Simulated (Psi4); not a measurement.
# C2H6Se (dimethyl selenide): B3LYP/6-31G(d) (spherical functions), part 2 of 2

Psi4 1.11.

## Step 3: The distorted shape

job.json reads:

```json
{
 "schema_name": "qcschema_input",
 "schema_version": 1,
 "molecule": {
  "schema_name": "qcschema_molecule",
  "schema_version": 2,
  "symbols": ["C", "Se", "C", "H", "H", "H", "H", "H", "H"],
  "geometry": [-1.22245816, 0.61977537, -1.35309304, 2.04960262, 0.4332594, 0.29059075, 1.08319668, -1.91472531, 2.93545143, -1.78597449, -1.23631363, -2.04322102, -0.92483197, 2.54980746, -3.74543718, -2.63710714, 1.36111493, -0.05371735, -0.39815963, -1.10100924, 4.11161697, 0.45183919, -3.69617013, 2.11852283, 2.75711609, -2.24996273, 4.08610567],
  "molecular_charge": 0,
  "molecular_multiplicity": 1,
  "fix_symmetry": "c1"
 },
 "driver": "gradient",
 "model": {
  "method": "b3lyp",
  "basis": "6-31G*"
 },
 "keywords": {
  "puream": true,
  "e_convergence": 1e-09,
  "d_convergence": 1e-08,
  "scf_type": "pk",
  "dft_radial_points": 99,
  "dft_spherical_points": 590,
  "scf_properties": ["WIBERG_LOWDIN_INDICES", "DIPOLE", "MAYER_INDICES"]
 }
}
```

Launch:

```bash
$ psi4 --qcschema job.json -n 1 --memory 1600MB
```

stdout:

```text
Psi4 1.11 release

gradient() will perform analytic gradient computation.

   => Loading Basis Set <=

    Name: 6-31G*
    Role: ORBITAL
    Keyword: BASIS

         ---------------------------------------------------------
                                   SCF
                              RKS Reference
                        1 Threads,   1525 MiB Core
         ---------------------------------------------------------

  ==> Geometry <==

    Molecular point group: c1
    Full point group: C1

    Geometry (in Bohr), charge = 0, multiplicity = 1:

       Center              X                  Y                   Z               Mass
    ------------   -----------------  -----------------  -----------------  -----------------
         C           -2.673567340442     0.486290712006    -1.777963043981    12.000000000000
         SE           0.598493439558     0.299774742006    -0.134279253981    79.916521800000
         C           -0.367912500442    -2.048209967994     2.510581426019    12.000000000000
         H           -3.237083670442    -1.369798287994    -2.468091023981     1.007825032230
         H           -2.375941150442     2.416322802006    -4.170307183981     1.007825032230
         H           -4.088216320442     1.227630272006    -0.478587353981     1.007825032230
         H           -1.849268810442    -1.234493897994     3.686746966019     1.007825032230
         H           -0.999269990442    -3.829654787994     1.693652826019     1.007825032230
         H            1.306006909558    -2.383447387994     3.661235666019     1.007825032230

  Running in c1 symmetry.

  Rotational constants: A =      0.38355  B =      0.22250  C =      0.14883 [cm^-1]
  Rotational constants: A =  11498.51284  B =   6670.35311  C =   4461.90166 [MHz]
  Nuclear repulsion =  184.855823338931515

  Charge       = 0
  Multiplicity = 1
  Electrons    = 52
  Nalpha       = 26
  Nbeta        = 26

  ==> Algorithm <==

  SCF Algorithm Type is PK.
  DIIS enabled.
  MOM disabled.
  Fractional occupation disabled.
  Guess Type is SAD.
  Energy threshold   = 1.00e-09
  Density threshold  = 1.00e-08
  Integral threshold = 1.00e-12

  ==> Primary Basis <==

  Basis Set: 6-31G*
    Blend: 6-31G*
    Number of shells: 36
    Number of basis functions: 72
    Number of Cartesian functions: 77
    Spherical Harmonics?: true
    Max angular momentum: 2

  ==> DFT Potential <==

   => LibXC <=

    Version 7.1.2

   => Composite Functional: B3LYP <=

    B3LYP Hyb-GGA Exchange-Correlation Functional

    Deriv               =              1
    GGA                 =           TRUE
    Meta                =          FALSE

    Exchange Hybrid     =           TRUE
    MP2 Hybrid          =          FALSE

   => Exchange Functionals <=

    0.0800   Slater exchange
    0.7200         Becke 88

   => Exact (HF) Exchange <=

    0.2000               HF

   => Correlation Functionals <=

    0.1900   Vosko, Wilk & Nusair (VWN5_RPA)
    0.8100   Lee, Yang & Parr

   => LibXC Density Thresholds  <==

    XC_HYB_GGA_XC_B3LYP:  1.00E-15

   => Molecular Quadrature <=

    Radial Scheme          =       TREUTLER
    Pruning Scheme         =           NONE
    Nuclear Scheme         =       TREUTLER

    Blocking Scheme        =         OCTREE
    BS radius alpha        =              1
    Pruning alpha          =              1
    Radial Points          =             99
    Spherical Points       =            590
    Total Points           =         497702
    Total Blocks           =           3562
    Max Points             =            256
    Max Functions          =             71
    Weights Tolerance      =       1.00E-15

  ==> Integral Setup <==

  Using in-core PK algorithm.
   Calculation information:
      Number of atoms:                   9
      Number of AO shells:              36
      Number of primitives:             97
      Number of atomic orbitals:        77
      Number of basis functions:        72

      Integral cutoff                 1.00e-12
      Number of threads:                 1

  Performing in-core PK
  Using 6909012 doubles for integral storage.
  We computed 210969 shell quartets total.
  Whereas there are 222111 unique shell quartets.

  ==> DiskJK: Disk-Based J/K Matrices <==

    J tasked:                  Yes
    K tasked:                  Yes
    wK tasked:                  No
    Memory [MiB]:              376
    Schwarz Cutoff:          1E-12

  Cached 100.0% of DFT collocation blocks in 0.750 [GiB].

  Minimum eigenvalue in the overlap matrix is 1.6981383256E-02.
  Reciprocal condition number of the overlap matrix is 3.6198571159E-03.
    Using symmetric orthogonalization.

  ==> Pre-Iterations <==

  SCF Guess: Superposition of Atomic Densities via on-the-fly atomic UHF (no occupation information).

   -------------------------
    Irrep   Nso     Nmo
   -------------------------
     A         72      72
   -------------------------
    Total      72      72
   -------------------------

  ==> Iterations <==

                        Total Energy        Delta E     RMS |[F,P]|

   @RKS iter SAD: -2477.95568589919822   -2.47796e+03   0.00000e+00
   @RKS iter   1: -2480.24477245274966   -2.28909e+00   2.92335e-02 DIIS/ADIIS
   @RKS iter   2: -2480.05745855912210    1.87314e-01   3.08722e-02 DIIS/ADIIS
   @RKS iter   3: -2481.01889623032321   -9.61438e-01   2.20146e-03 DIIS/ADIIS
   @RKS iter   4: -2481.02464341162477   -5.74718e-03   1.68015e-03 DIIS/ADIIS
   @RKS iter   5: -2481.03320255461267   -8.55914e-03   3.27802e-04 DIIS/ADIIS
   @RKS iter   6: -2481.03352253032017   -3.19976e-04   4.63624e-05 DIIS
   @RKS iter   7: -2481.03352785345078   -5.32313e-06   1.70283e-05 DIIS
   @RKS iter   8: -2481.03352870600656   -8.52556e-07   1.57026e-06 DIIS
   @RKS iter   9: -2481.03352871454172   -8.53515e-09   3.26399e-07 DIIS
   @RKS iter  10: -2481.03352871493735   -3.95630e-10   3.80803e-08 DIIS
   @RKS iter  11: -2481.03352871494781   -1.04592e-11   5.96854e-09 DIIS
  Energy and wave function converged.

  ==> Post-Iterations <==

   Electrons on quadrature grid:
      Ntotal   =   52.0000004974 ; deviation = 4.974e-07

    Orbital Energies [Eh]
    ---------------------

    Doubly Occupied:

       1A   -453.846486     2A    -58.075143     3A    -52.131408
       4A    -52.130208     5A    -52.127359     6A    -10.237698
       7A    -10.200200     8A     -7.817604     9A     -5.763316
      10A     -5.759124    11A     -5.748778    12A     -2.097400
      13A     -2.096915    14A     -2.088265    15A     -2.084948
      16A     -2.083219    17A     -0.771159    18A     -0.690734
      19A     -0.591014    20A     -0.438915    21A     -0.429748
      22A     -0.415699    23A     -0.386953    24A     -0.322085
      25A     -0.304012    26A     -0.209260

    Virtual:

      27A     -0.016023    28A      0.023904    29A      0.067392
      30A      0.098921    31A      0.141076    32A      0.143377
      33A      0.169354    34A      0.171708    35A      0.278395
      36A      0.313097    37A      0.322512    38A      0.326608
      39A      0.451403    40A      0.474988    41A      0.495348
      42A      0.549288    43A      0.584368    44A      0.661502
      45A      0.727436    46A      0.732521    47A      0.755190
      48A      0.760939    49A      0.815210    50A      0.867713
      51A      0.881036    52A      0.903655    53A      0.906419
      54A      0.941257    55A      0.993050    56A      1.135888
      57A      1.261233    58A      1.661738    59A      1.684883
      60A      1.726739    61A      1.766651    62A      1.919417
      63A      2.076776    64A      2.146150    65A      2.218660
      66A      2.244628    67A      2.247279    68A      4.318440
      69A      4.327183    70A      4.360324    71A      4.410931
      72A      4.530542

    Final Occupation by Irrep:
              A
    DOCC [    26 ]
    NA   [    26 ]
    NB   [    26 ]

  @RKS Final Energy: -2481.03352871494781

   => Energetics <=

    Nuclear Repulsion Energy =            184.8558233389315149
    One-Electron Energy =               -3817.3416883877380315
    Two-Electron Energy =                1232.0521662838161774
    DFT Exchange-Correlation Energy =     -80.5998299499578934
    Empirical Dispersion Energy =           0.0000000000000000
    VV10 Nonlocal Energy =                  0.0000000000000000
    Total Energy =                      -2481.0335287149482610

Computation Completed

Properties will be evaluated at   0.000000,   0.000000,   0.000000 [a0]

Properties computed using the SCF density matrix

 Multipole Moments:

 ------------------------------------------------------------------------------------
     Multipole            Electronic (a.u.)      Nuclear  (a.u.)        Total (a.u.)
 ------------------------------------------------------------------------------------

 L = 1.  Multiply by 2.5417464519 to convert [e a0] to [Debye]
 Dipole X            :          8.6063695           -9.1438751           -0.5375057
 Dipole Y            :          3.9411602           -4.3526156           -0.4114554
 Dipole Z            :         -1.4486293            1.7548656            0.3062363
 Magnitude           :                                                    0.7429593

 ------------------------------------------------------------------------------------

  Mayer Bond Indices:

  Irrep: 1 Size: 9 x 9

                 1                   2                   3                   4                   5

    1     0.00000000000000     1.01004407996184     0.00451718473101     0.92269962279958     0.94951825421094
    2     1.01004407996184     0.00000000000000     1.00359662660530    -0.00201436714174     0.01341704555282
    3     0.00451718473101     1.00359662660530     0.00000000000000     0.00073755243697     0.01981899562169
    4     0.92269962279958    -0.00201436714174     0.00073755243697     0.00000000000000    -0.00020750595738
    5     0.94951825421094     0.01341704555282     0.01981899562169    -0.00020750595738     0.00000000000000
    6     0.92270977464181    -0.00204494993196     0.00073307340848    -0.00990863825911    -0.00020483143462
    7     0.00109834744353    -0.00218884357244     0.93663496552180    -0.00006439637005     0.00019846185557
    8     0.00110330944318    -0.00217297083155     0.93662111493088     0.00286021199373     0.00019767683092
    9     0.00540325966351    -0.00319976099561     0.93896851263992     0.00009319561446     0.00425871035556

                 6                   7                   8                   9

    1     0.92270977464181     0.00109834744353     0.00110330944318     0.00540325966351
    2    -0.00204494993196    -0.00218884357244    -0.00217297083155    -0.00319976099561
    3     0.00073307340848     0.93663496552180     0.93662111493088     0.93896851263992
    4    -0.00990863825911    -0.00006439637005     0.00286021199373     0.00009319561446
    5    -0.00020483143462     0.00019846185557     0.00019767683092     0.00425871035556
    6     0.00000000000000     0.00284265896886    -0.00006433863481     0.00009338715353
    7     0.00284265896886     0.00000000000000    -0.01080681011542    -0.00976429600274
    8    -0.00006433863481    -0.01080681011542     0.00000000000000    -0.00975744668723
    9     0.00009338715353    -0.00976429600274    -0.00975744668723     0.00000000000000

  Atomic Valences:

 #  #
 Irrep: 1
      1:    3.817093832895406
      2:    2.015436859646662
      3:    3.841628025896036
      4:    0.914195675116463
      5:    0.986996807035497
      6:    0.914156135912173
      7:    0.917950087729129
      8:    0.917980746929721
      9:    0.926095561741395

  Wiberg Bond Indices using Orthogonal Lowdin Orbitals:

  Irrep: 1 Size: 9 x 9

                 1                   2                   3                   4                   5

    1     0.00000000000000     1.19775523438121     0.02430225772848     0.95168982012428     0.93021435653853
    2     1.19775523438121     0.00000000000000     1.16656628512387     0.03484739265548     0.03378435396656
    3     0.02430225772848     1.16656628512387     0.00000000000000     0.00169243402106     0.02434085222796
    4     0.95168982012428     0.03484739265548     0.00169243402106     0.00000000000000     0.00455360335816
    5     0.93021435653853     0.03378435396656     0.02434085222796     0.00455360335816     0.00000000000000
    6     0.95169356703448     0.03485559747022     0.00167912921184     0.00780989988588     0.00455671101874
    7     0.00224551459411     0.03426344978559     0.94735097512152     0.00025496399466     0.00014180218753
    8     0.00225791573775     0.03424871138688     0.94734367034292     0.00102616361581     0.00014415126026
    9     0.00933466137881     0.02762638435604     0.94198108257312     0.00007094766305     0.00233332503821

                 6                   7                   8                   9

    1     0.95169356703448     0.00224551459411     0.00225791573775     0.00933466137881
    2     0.03485559747022     0.03426344978559     0.03424871138688     0.02762638435604
    3     0.00167912921184     0.94735097512152     0.94734367034292     0.94198108257312
    4     0.00780989988588     0.00025496399466     0.00102616361581     0.00007094766305
    5     0.00455671101874     0.00014180218753     0.00014415126026     0.00233332503821
    6     0.00000000000000     0.00102030496073     0.00025477928157     0.00007029519306
    7     0.00102030496073     0.00000000000000     0.00710651651830     0.00733777061683
    8     0.00025477928157     0.00710651651830     0.00000000000000     0.00734067663548
    9     0.00007029519306     0.00733777061683     0.00734067663548     0.00000000000000

  Atomic Valences:

 #  #
 Irrep: 1
      1:    4.069493327517646
      2:    2.563947409125853
      3:    4.055256686350760
      4:    1.001945225318386
      5:    1.000069155595958
      6:    1.001940284056510
      7:    0.999721297779289
      8:    0.999722584778974
      9:    0.996095143454603

	total time  =         12 seconds =       0.20 minutes

         ------------------------------------------------------------
                                   SCF GRAD
         ------------------------------------------------------------

  ==> Geometry <==

    Molecular point group: c1
    Full point group: C1

    Geometry (in Bohr), charge = 0, multiplicity = 1:

       Center              X                  Y                   Z               Mass
    ------------   -----------------  -----------------  -----------------  -----------------
         C           -2.673567340442     0.486290712006    -1.777963043981    12.000000000000
         SE           0.598493439558     0.299774742006    -0.134279253981    79.916521800000
         C           -0.367912500442    -2.048209967994     2.510581426019    12.000000000000
         H           -3.237083670442    -1.369798287994    -2.468091023981     1.007825032230
         H           -2.375941150442     2.416322802006    -4.170307183981     1.007825032230
         H           -4.088216320442     1.227630272006    -0.478587353981     1.007825032230
         H           -1.849268810442    -1.234493897994     3.686746966019     1.007825032230
         H           -0.999269990442    -3.829654787994     1.693652826019     1.007825032230
         H            1.306006909558    -2.383447387994     3.661235666019     1.007825032230

  Nuclear repulsion =  184.855823338931515

  ==> Basis Set <==

  Basis Set: 6-31G*
    Blend: 6-31G*
    Number of shells: 36
    Number of basis functions: 72
    Number of Cartesian functions: 77
    Spherical Harmonics?: true
    Max angular momentum: 2

  ==> DirectJKGrad: Integral-Direct SCF Gradients <==

    Gradient:                    1
    J tasked:                  Yes
    K tasked:                  Yes
    wK tasked:                  No
    Integrals threads:           1
    Schwarz Cutoff:          1E-12

  ==> DFT Potential <==

   => LibXC <=

    Version 7.1.2

   => Composite Functional: B3LYP <=

    B3LYP Hyb-GGA Exchange-Correlation Functional

    Deriv               =              1
    GGA                 =           TRUE
    Meta                =          FALSE

    Exchange Hybrid     =           TRUE
    MP2 Hybrid          =          FALSE

   => Exchange Functionals <=

    0.0800   Slater exchange
    0.7200         Becke 88

   => Exact (HF) Exchange <=

    0.2000               HF

   => Correlation Functionals <=

    0.1900   Vosko, Wilk & Nusair (VWN5_RPA)
    0.8100   Lee, Yang & Parr

   => LibXC Density Thresholds  <==

    XC_HYB_GGA_XC_B3LYP:  1.00E-15

   => Molecular Quadrature <=

    Radial Scheme          =       TREUTLER
    Pruning Scheme         =           NONE
    Nuclear Scheme         =       TREUTLER

    Blocking Scheme        =         OCTREE
    BS radius alpha        =              1
    Pruning alpha          =              1
    Radial Points          =             99
    Spherical Points       =            590
    Total Points           =         497702
    Total Blocks           =           3562
    Max Points             =            256
    Max Functions          =             71
    Weights Tolerance      =       1.00E-15

  -Total Gradient:
     Atom            X                  Y                   Z
    ------   -----------------  -----------------  -----------------
       1       -0.005392449251    -0.043896734448     0.054933919876
       2       -0.012616097105    -0.010616461675     0.008470558173
       3        0.004474885485     0.004944996635    -0.004615326673
       4        0.000585615646    -0.003294921920     0.009025043438
       5        0.010639800351     0.057271210287    -0.070217313785
       6        0.001902437550    -0.007324829093     0.005955353105
       7        0.001501685658     0.000193332679    -0.002056313329
       8        0.000773062502     0.002435656881    -0.000337308943
       9       -0.001869118444     0.000285480799    -0.001155736189

	total time  =          4 seconds =       0.07 minutes

    Psi4 run time: 0:00:16.16
```

Wall time 18 s (1 thread of Intel Xeon Platinum 8488C (Sapphire Rapids), shared host); peak memory 1.1 GiB.

## Step 4: Summary of results

What follows sums up all 2 parts.

Level: B3LYP/6-31G* (spherical functions).

| quantity | value |
| --- | --- |
| first shape: total energy | -2481.10849 Eh |
| first shape: dipole moment | 1.67 D |
| first shape: HOMO energy | -5.61 eV |
| first shape: LUMO energy | 0.64 eV |
| first shape: HOMO–LUMO gap | 6.25 eV |
| first shape: largest force on an atom | 0.738 eV/Å |
| distorted shape: total energy | -2481.03353 Eh |
| distorted shape: dipole moment | 1.89 D |
| distorted shape: HOMO energy | -5.69 eV |
| distorted shape: LUMO energy | -0.44 eV |
| distorted shape: HOMO–LUMO gap | 5.26 eV |
| distorted shape: largest force on an atom | 4.691 eV/Å |
| energy change with the C1–H5 bond stretched from 1.089 to 1.634 Å | 2.040 eV |

What this shows: With the C1–H5 bond stretched from 1.089 to 1.634 Å the energy rises by 2.04 eV (197 kJ/mol). The first shape isn't relaxed at this level, so the change isn't measured from a minimum. The largest force (first shape) is 0.74 eV/Å: the shape isn't a stationary point for this species at this level.
